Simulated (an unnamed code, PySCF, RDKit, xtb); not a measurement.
# C3H6CuF: a search for the lowest isomer, part 2 of 2

Task: start from the formula C3H6CuF, draw up candidate structures, narrow them down in stages, and characterise the one that lies lowest at 400 K.

xtb, the unnamed code and PySCF; isolated molecules.

## Step 12: The ranking

Energies in kcal/mol from c264b; G adds the thermal terms to the CCSD(T)/def2-SVP + MP2/def2-TZVPP - MP2/def2-SVP energy. The columns left of the relaxed level are at the tight-binding geometries.

```tsv
label	SMILES	spin	GFN2-xTB	HF/STO-3G	r2SCAN-D4/def2-SVP	B3LYP-D3(BJ)/def2-SVP	HF/def2-SVP	MP2/def2-SVP	CCSD(T)/def2-SVP + MP2/def2-TZVPP - MP2/def2-SVP	G	share at equilibrium	T1
c264b	[CH3][C]([CH3])[Cu][F] ‡	singlet	0.0	0.0	0.0	0.0	0.0	0.0	0.0	0.0	84.5 %	0.042
c717a	C[C@H](F)[CH2][Cu]	singlet	15.3	-41.4	1.7	-8.4	-20.8	-10.1	-1.2	1.7	10.4 %	0.029
c199a	C[C@H](F)[CH2][Cu]	singlet	15.6	-43.3	2.4	-7.7	-21.2	-9.6	-0.8	2.2	5.1 %	0.030
```

‡ marks the bonded skeleton alone, with all bonds drawn single: no Lewis structure was assigned that passes a check against the bond lengths.

Lowest found: c264b, `[CH3][C]([CH3])[Cu][F]` ‡, a singlet of point group C2. Bond lengths: C1–C2 1.481 Å, C2–C3 1.481 Å, C2–Cu4 1.826 Å, Cu4–F5 1.756 Å, C1–H6 1.099 Å, C1–H7 1.105 Å, C1–H8 1.112 Å, C3–H9 1.106 Å, C3–H10 1.099 Å, C3–H11 1.112 Å. Some angles: C1–C2–C3 114.5°, C1–C2–Cu4 122.7°, C3–C2–Cu4 122.7°, C2–Cu4–F5 180.0°, C2–C1–H6 113.8°, C2–C1–H7 114.7°, C2–C1–H8 103.9°, C2–C3–H9 114.7°, C2–C3–H10 113.8°, C2–C3–H11 103.9°.

```xyz
11

C    -1.3596   -0.4186    0.2602
C    -0.0907   -0.6610   -0.4647
C    -0.1282   -1.8060   -1.4037
Cu    1.3982    0.3681   -0.2209
F     2.8295    1.3583    0.0130
H    -1.2263    0.0706    1.2355
H    -2.0210   -1.3007    0.3410
H    -1.8949    0.3181   -0.3785
H    -1.1389   -2.0799   -1.7581
H     0.5772   -1.7151   -2.2419
H     0.2339   -2.6628   -0.7937
```

‡ marks the bonded skeleton alone, with all bonds drawn single: no Lewis structure was assigned that passes a check against the bond lengths.

## Step 13: Density, orbitals and dipole (PBE0/def2-TZVPD)

The input, input.yaml:

```yaml
basis:
  gaussian: {orbitals: def2-TZVPD}
crystal:
  periodic: [false, false, false]
  atoms:
    - {symbol: C, position_ang: [-1.359568, -0.418591, 0.260172]}
    - {symbol: C, position_ang: [-0.090683, -0.660951, -0.464749]}
    - {symbol: C, position_ang: [-0.128176, -1.806038, -1.403727]}
    - {symbol: Cu, position_ang: [1.398197, 0.368124, -0.220888]}
    - {symbol: F, position_ang: [2.829494, 1.358305, 0.012960]}
    - {symbol: H, position_ang: [-1.226259, 0.070568, 1.235511]}
    - {symbol: H, position_ang: [-2.020992, -1.300700, 0.340952]}
    - {symbol: H, position_ang: [-1.894881, 0.318141, -0.378479]}
    - {symbol: H, position_ang: [-1.138918, -2.079886, -1.758076]}
    - {symbol: H, position_ang: [0.577245, -1.715072, -2.241863]}
    - {symbol: H, position_ang: [0.233916, -2.662796, -0.793678]}
hamiltonian: {xc: {name: PBE0}}
output: {forces: true, orbitals: {seedname: orbitals}}
```

The run is started by

```sh
dft run input.yaml --threads 2 --pin off --max-ram 4350MiB --events-out events.jsonl --progress --plain --runs-dir runs
```

The program printed, shortened:

```text
Warning: RAYON_NUM_THREADS=2 ignored (pool sized by the plan → 2); use --threads N
Functional definition: PBE0
  name "PBE0"
[...]
1573 factors; their error is unknown
[...]
mean field -50555.20060372 eV, -1857.8693546409 hartree, gradient 2.8e-5 eV, S^2 0.000000; 0 other end points of the search recorded, 0 dependent functions left out
[...]
reference -50555.20064894 eV, -1857.8693563027 hartree; 31, 31 occupied and 222, 222 virtual orbitals, 1573 factors
[...]
Atom 6 at    -2.020992    -1.300700     0.340952 Å, force     0.185071     0.223609    -0.048524 eV/Å
Atom 7 at    -1.894881     0.318141    -0.378479 Å, force     0.137382    -0.167750     0.128292 eV/Å
Atom 8 at    -1.138918    -2.079886    -1.758076 Å, force     0.256412     0.081360     0.120819 eV/Å
Atom 9 at     0.577245    -1.715072    -2.241863 Å, force    -0.186105    -0.015191     0.255020 eV/Å
Atom 10 at     0.233916    -2.662796    -0.793678 Å, force    -0.081545     0.207489    -0.119877 eV/Å
Dipole moment:    -1.303067    -0.901082    -0.213173 e Å
```

Run time: 12 s. Hardware: 2 threads of Arm Neoverse V1, shared host; peak memory 0.81 GiB.

## Step 14: Frequencies after a tight-binding relaxation (GFN2-xTB)

The input, start.xyz:

```xyz
11
c264b
C     -1.359568    -0.418591     0.260172
C     -0.090683    -0.660951    -0.464749
C     -0.128176    -1.806038    -1.403727
Cu     1.398197     0.368124    -0.220888
F      2.829494     1.358305     0.012960
H     -1.226259     0.070568     1.235511
H     -2.020992    -1.300700     0.340952
H     -1.894881     0.318141    -0.378479
H     -1.138918    -2.079886    -1.758076
H      0.577245    -1.715072    -2.241863
H      0.233916    -2.662796    -0.793678
```

The run is started by

```sh
xtb start.xyz --gfn 2 --ohess tight
```

The program printed, shortened:

```text
[...]
         ::                     SUMMARY                     ::
         :::::::::::::::::::::::::::::::::::::::::::::::::::::
         :: total energy             -18.081957642157 Eh    ::
         :: gradient norm              0.000243929379 Eh/a0 ::
         :: HOMO-LUMO gap              0.856367630285 eV    ::
         ::.................................................::
         :: SCC energy               -18.230868050117 Eh    ::
         :: -> isotropic ES            0.044844139794 Eh    ::
         :: -> anisotropic ES         -0.000582325784 Eh    ::
         :: -> anisotropic XC         -0.005864970619 Eh    ::
         :: -> dispersion             -0.005218507857 Eh    ::
         :: repulsion energy           0.148910407960 Eh    ::
         :: add. restraining           0.000000000000 Eh    ::
         :: total charge               0.000000000000 e     ::
         :::::::::::::::::::::::::::::::::::::::::::::::::::::
[...]
          | TOTAL ENERGY              -18.081957642174 Eh   |
          | TOTAL ENTHALPY            -17.993897179761 Eh   |
          | TOTAL FREE ENERGY         -18.034705350985 Eh   |
          | GRADIENT NORM               0.000244504689 Eh/α |
[...]
```

## Step 15: Electronic excitations (TD-CAM-B3LYP/def2-SVPD)

An in-house driver calls PySCF's response routines at TD-CAM-B3LYP/def2-SVPD; it has no typed input.

The program printed:

```text
coarse grid: 43112 points
cycle   1  E = -1857.1123405991  dE =  5.003e-01  |g| = 2.509e+00  |ddm| = 5.138e+00
cycle   2  E = -1855.9790663906  dE =  1.133e+00  |g| = 3.286e+00  |ddm| = 1.257e+01
cycle   3  E = -1857.8697094472  dE = -1.891e+00  |g| = 3.993e-01  |ddm| = 1.112e+01
cycle   4  E = -1857.8692337735  dE =  4.757e-04  |g| = 4.277e-01  |ddm| = 6.268e-01
cycle   5  E = -1857.8965327326  dE = -2.730e-02  |g| = 3.830e-02  |ddm| = 4.136e-01
cycle   6  E = -1857.8968365990  dE = -3.039e-04  |g| = 1.747e-02  |ddm| = 6.276e-02
cycle   7  E = -1857.8968897606  dE = -5.316e-05  |g| = 1.293e-02  |ddm| = 3.790e-02
cycle   8  E = -1857.8969177516  dE = -2.799e-05  |g| = 1.363e-03  |ddm| = 2.966e-02
cycle   9  E = -1857.8969184974  dE = -7.458e-07  |g| = 7.936e-04  |ddm| = 5.937e-03
final grid: 90504 points
cycle  10  E = -1857.8969518669  dE =  3.716e-07  |g| = 2.075e-03  |ddm| = 4.874e-03
cycle  11  E = -1857.8969478460  dE =  4.021e-06  |g| = 5.827e-03  |ddm| = 9.923e-03
cycle  12  E = -1857.8969524582  dE = -4.612e-06  |g| = 1.092e-04  |ddm| = 7.266e-03
cycle  13  E = -1857.8969524615  dE = -3.303e-09  |g| = 4.147e-05  |ddm| = 1.803e-04
cycle  14  E = -1857.8969524629  dE = -1.416e-09  |g| = 2.661e-05  |ddm| = 1.445e-04
cycle  15  E = -1857.8969524633  dE = -3.783e-10  |g| = 1.116e-05  |ddm| = 8.686e-05
converged SCF energy = -1857.8969524633

Static polarisability (au): isotropic 62.900, principal 48.343 59.768 80.589

Singlet excitations
state   eV       nm        f      main configurations
  1   2.0949    591.8   0.00337   H->L 0.97
  2   2.7768    446.5   0.00000   H-1->L 0.87, H-6->L 0.11
  3   3.3234    373.1   0.00088   H-3->L 0.79, H-4->L 0.19
  4   3.3242    373.0   0.00067   H-4->L 0.79, H-3->L 0.20
  5   3.9070    317.3   0.00062   H-5->L 0.85, H-8->L 0.11
  6   4.0928    302.9   0.14933   H-2->L 0.89
  7   5.5626    222.9   0.00009   H-6->L 0.84, H-1->L 0.11
  8   5.8363    212.4   0.00000   H-7->L 0.70, H->L+1 0.13

Triplet excitations (Tamm-Dancoff, eV): 1.6261 2.2898 2.5397
```

The roots found:

```tsv
excited state	energy (eV)	strength
1	2.095	0.0034
2	2.777	0.0000
3	3.323	0.0009
4	3.324	0.0007
5	3.907	0.0006
6	4.093	0.1493
7	5.563	0.0001
8	5.836	0.0000
```

## Step 16: NMR shieldings (GIAO PBE0/pcSseg-1)

An in-house driver calls PySCF's response routines at GIAO PBE0/pcSseg-1; it has no typed input.

The program printed:

```text
coarse grid: 43112 points
cycle   1  E = -1854.9049063786  dE =  2.332e+00  |g| = 5.190e+00  |ddm| = 3.392e+00
cycle   2  E = -1846.6393915526  dE =  8.266e+00  |g| = 1.031e+01  |ddm| = 9.146e+00
cycle   3  E = -1856.9260239102  dE = -1.029e+01  |g| = 2.657e+00  |ddm| = 7.725e+00
cycle   4  E = -1857.2172386598  dE = -2.912e-01  |g| = 1.431e+00  |ddm| = 1.365e+00
cycle   5  E = -1857.5359993505  dE = -3.188e-01  |g| = 4.563e-01  |ddm| = 9.657e-01
cycle   6  E = -1857.5587189238  dE = -2.272e-02  |g| = 3.295e-01  |ddm| = 5.490e-01
cycle   7  E = -1857.5768971322  dE = -1.818e-02  |g| = 5.803e-02  |ddm| = 1.942e-01
cycle   8  E = -1857.5772902530  dE = -3.931e-04  |g| = 1.425e-02  |ddm| = 4.867e-02
cycle   9  E = -1857.5773326292  dE = -4.238e-05  |g| = 3.940e-03  |ddm| = 1.227e-02
cycle  10  E = -1857.5773353430  dE = -2.714e-06  |g| = 1.003e-03  |ddm| = 3.701e-03
final grid: 90504 points
cycle  11  E = -1857.5774127602  dE =  1.754e-06  |g| = 4.563e-03  |ddm| = 2.985e-03
cycle  12  E = -1857.5773776829  dE =  3.508e-05  |g| = 2.007e-02  |ddm| = 1.048e-02
cycle  13  E = -1857.5774147430  dE = -3.706e-05  |g| = 2.797e-04  |ddm| = 8.275e-03
cycle  14  E = -1857.5774147543  dE = -1.136e-08  |g| = 7.101e-05  |ddm| = 1.971e-04
cycle  15  E = -1857.5774147551  dE = -7.558e-10  |g| = 9.797e-06  |ddm| = 4.933e-05
converged SCF energy = -1857.5774147551

GIAO shielding tensors (ppm)
atom      isotropic    diamagn.    paramagn.     s11        s22        s33       span
  0 C      125.875     249.810    -123.935     86.447    133.083    158.095     71.648
  1 C     -234.005     255.856    -489.861   -639.428   -245.299    182.712    822.141
  2 C      125.865     249.027    -123.161     86.430    133.081    158.085     71.655
  3 Cu    -731.846    2404.486   -3136.331  -2263.928   -469.505    537.897   2801.825
  4 F      358.352     471.982    -113.630    146.224    453.273    475.558    329.334
  5 H       26.266      29.996      -3.730     23.269     27.164     28.366      5.097
  6 H       27.900      29.132      -1.232     25.480     27.929     30.292      4.811
  7 H       28.291      28.654      -0.363     24.836     28.357     31.680      6.845
  8 H       27.900      28.143      -0.244     25.481     27.928     30.290      4.809
  9 H       26.266      28.171      -1.905     23.268     27.163     28.365      5.097
 10 H       28.290      27.147       1.142     24.834     28.356     31.678      6.844
```

Isotropic shieldings (absolute, not shifts):

```tsv
atoms	shielding (ppm)
C1	125.9
C2	-234.0
C3	125.9
Cu4	-731.8
F5	358.4
H6	26.27
H7	27.90
H8	28.29
H9	27.90
H10	26.27
H11	28.29
```

## Step 17: The cation at the same geometry (PBE0/def2-TZVPD)

input.yaml: that of step 13 with these lines changed.

```diff
@@ -1,3 +1 @@
-basis:
-  gaussian: {orbitals: def2-TZVPD}
 crystal:
@@ -16,3 +14,6 @@
     - {symbol: H, position_ang: [0.233916, -2.662796, -0.793678]}
-hamiltonian: {xc: {name: PBE0}}
-output: {forces: true, orbitals: {seedname: orbitals}}
+basis:
+  gaussian: {orbitals: def2-TZVPD}
+total_charge: 1
+magnetization: {spin_polarized: true, initial_magnetization: 1}
+hamiltonian: {xc: pbe0}
```

The run is started by

```sh
dft run input.yaml --threads 2 --pin off --max-ram 4350MiB --events-out events.jsonl --progress --plain --runs-dir runs
```

The program printed, shortened:

```text
Warning: RAYON_NUM_THREADS=2 ignored (pool sized by the plan → 2); use --threads N
[... 2 set-up lines as earlier in the session ...]
[...]
1573 factors; their error is unknown
[...]
mean field -50546.37887739 eV, -1857.5451621780 hartree, gradient 2.2e-5 eV, S^2 0.753215; 6 other end points of the search recorded, 0 dependent functions left out
reference -50546.37892619 eV, -1857.5451639715 hartree; 31, 30 occupied and 222, 223 virtual orbitals, 1573 factors
Total energy: -50546.37892619 eV, -1857.5451639715 hartree
```

Run time: 52 s. Hardware: 2 threads of Arm Neoverse V1, shared host; peak memory 1.4 GiB.

Difference from the parent: 8.82 eV.

## Step 18: The anion at the same geometry (PBE0/def2-TZVPD)

The input, input.yaml:

```yaml
crystal:
  periodic: [false, false, false]
  atoms:
    - symbol: C
      position_ang: [-1.359568, -0.418591, 0.260172]
    - symbol: C
      position_ang: [-0.090683, -0.660951, -0.464749]
    - symbol: C
      position_ang: [-0.128176, -1.806038, -1.403727]
    - symbol: Cu
      position_ang: [1.398197, 0.368124, -0.220888]
    - symbol: F
      position_ang: [2.829494, 1.358305, 0.012960]
    - symbol: H
      position_ang: [-1.226259, 0.070568, 1.235511]
    - symbol: H
      position_ang: [-2.020992, -1.300700, 0.340952]
    - symbol: H
      position_ang: [-1.894881, 0.318141, -0.378479]
    - symbol: H
      position_ang: [-1.138918, -2.079886, -1.758076]
    - symbol: H
      position_ang: [0.577245, -1.715072, -2.241863]
    - symbol: H
      position_ang: [0.233916, -2.662796, -0.793678]
basis:
  gaussian: {orbitals: def2-TZVPD}
total_charge: -1
magnetization: {spin_polarized: true, initial_magnetization: 1}
hamiltonian: {xc: pbe0}
scf: {lower_state_search: off}
```

The run is started by

```sh
dft run input.yaml --threads 2 --pin off --max-ram 4350MiB --events-out events.jsonl --progress --plain --runs-dir runs
```

The program printed, shortened:

```text
Warning: RAYON_NUM_THREADS=2 ignored (pool sized by the plan → 2); use --threads N
[... 2 set-up lines as earlier in the session ...]
[...]
1573 factors; their error is unknown
[...]
mean field -50556.62405188 eV, -1857.9216653959 hartree, gradient 9.9e-6 eV, S^2 0.756573; 0 other end points of the search recorded, 0 dependent functions left out
reference -50556.62409960 eV, -1857.9216671496 hartree; 32, 31 occupied and 221, 222 virtual orbitals, 1573 factors
Total energy: -50556.62409960 eV, -1857.9216671496 hartree
Checks for a lower state left out: stability, starts, cluster_reference, orbital_swaps, neighbouring_geometries, increment
```

Run time: 11 s. Hardware: 2 threads of Arm Neoverse V1, shared host; peak memory 0.88 GiB.

Parent less the species with the added electron: 1.42 eV.

## Step 19: The triplet at the same geometry (PBE0/def2-TZVPD)

input.yaml: that of step 18 with these lines changed.

```diff
@@ -1 +1,3 @@
+basis:
+  gaussian: {orbitals: def2-TZVPD}
 crystal:
@@ -25,7 +27,3 @@
       position_ang: [0.233916, -2.662796, -0.793678]
-basis:
-  gaussian: {orbitals: def2-TZVPD}
-total_charge: -1
-magnetization: {spin_polarized: true, initial_magnetization: 1}
 hamiltonian: {xc: pbe0}
-scf: {lower_state_search: off}
+magnetization: {spin_polarized: true, initial_magnetization: 2}
```

The run is started by

```sh
dft run input.yaml --threads 2 --pin off --max-ram 4350MiB --events-out events.jsonl --progress --plain --runs-dir runs
```

The program printed, shortened:

```text
Warning: RAYON_NUM_THREADS=2 ignored (pool sized by the plan → 2); use --threads N
[... 2 set-up lines as earlier in the session ...]
[...]
1573 factors; their error is unknown
[...]
mean field -50553.89534085 eV, -1857.8213871151 hartree, gradient 1.4e-5 eV, S^2 2.007314; 6 other end points of the search recorded, 0 dependent functions left out
reference -50553.89538920 eV, -1857.8213888921 hartree; 32, 30 occupied and 221, 223 virtual orbitals, 1573 factors
Total energy: -50553.89538920 eV, -1857.8213888921 hartree
```

It took 39 s on 2 threads of Arm Neoverse V1, shared host; peak memory 1 GiB.

It lies 1.31 eV above the singlet.

## Step 20: Summary of results

What follows sums up all 2 parts.

| quantity | value |
| --- | --- |
| lowest structure found | [CH3][C]([CH3])[Cu][F] ‡, singlet, C2 |
| next finalist | C[C@H](F)[CH2][Cu], singlet, 1.7 kcal/mol higher in G |
| share at equilibrium, among the finalists | 84.5 % |
| funnel | 42 starts, 31 minima at GFN2-xTB, 12 screening runs, 6 relaxed, 3 ranked |
| harmonic wavenumbers, lowest and highest (B3LYP-D3(BJ)/def2-SVP) | 82 and 3133 cm⁻¹ |
| rotational constants, same geometry | 0.2989, 0.06009, 0.05097 cm⁻¹ |
| dipole moment (PBE0/def2-TZVPD) | 7.68 D |
| HOMO energy (PBE0/def2-TZVPD) | -7.04 eV |
| LUMO energy (PBE0/def2-TZVPD) | -3.21 eV |
| HOMO–LUMO gap (PBE0/def2-TZVPD) | 3.83 eV |
| lowest excitation (TD-CAM-B3LYP/def2-SVPD) | 2.09 eV (f = 0.003) |
| lowest triplet excitation, same level, Tamm-Dancoff | 1.63 eV |
| vertical ionisation energy | 8.82 eV |
| vertical electron affinity | 1.42 eV |
| vertical triplet less singlet | +1.31 eV |

In words: The search ends on `[CH3][C]([CH3])[Cu][F]` ‡. The margin, 1.7 kcal/mol, is modest. The thermal terms turn the order: in electronic energy alone `C[C@H](F)[CH2][Cu]` is lowest. r2SCAN-D4/def2-SVP already puts its bonding pattern lowest among the structures in one piece; GFN2-xTB favours the singlet [F][CH2][CH]1[CH2][CuH]1 ‡ (c847, not a finalist); HF/STO-3G and HF/def2-SVP favour the singlet C[C@H](F)[CH2][Cu]; B3LYP-D3(BJ)/def2-SVP and MP2/def2-SVP favour the singlet C[C@H](F)[CH2][Cu]. A large T1 diagnostic among the finalists warns that one reference determinant may not suffice. It concerns: the winner; the finalist C[C@H](F)[CH2][Cu] (singlet); the finalist C[C@H](F)[CH2][Cu] (singlet). Lowest found is not proven lowest: the search is finite, and each finalist counts with one conformer. Patterns outside the rules of the enumeration were met only by chance.

‡ marks the bonded skeleton alone, with all bonds drawn single: no Lewis structure was assigned that passes a check against the bond lengths.
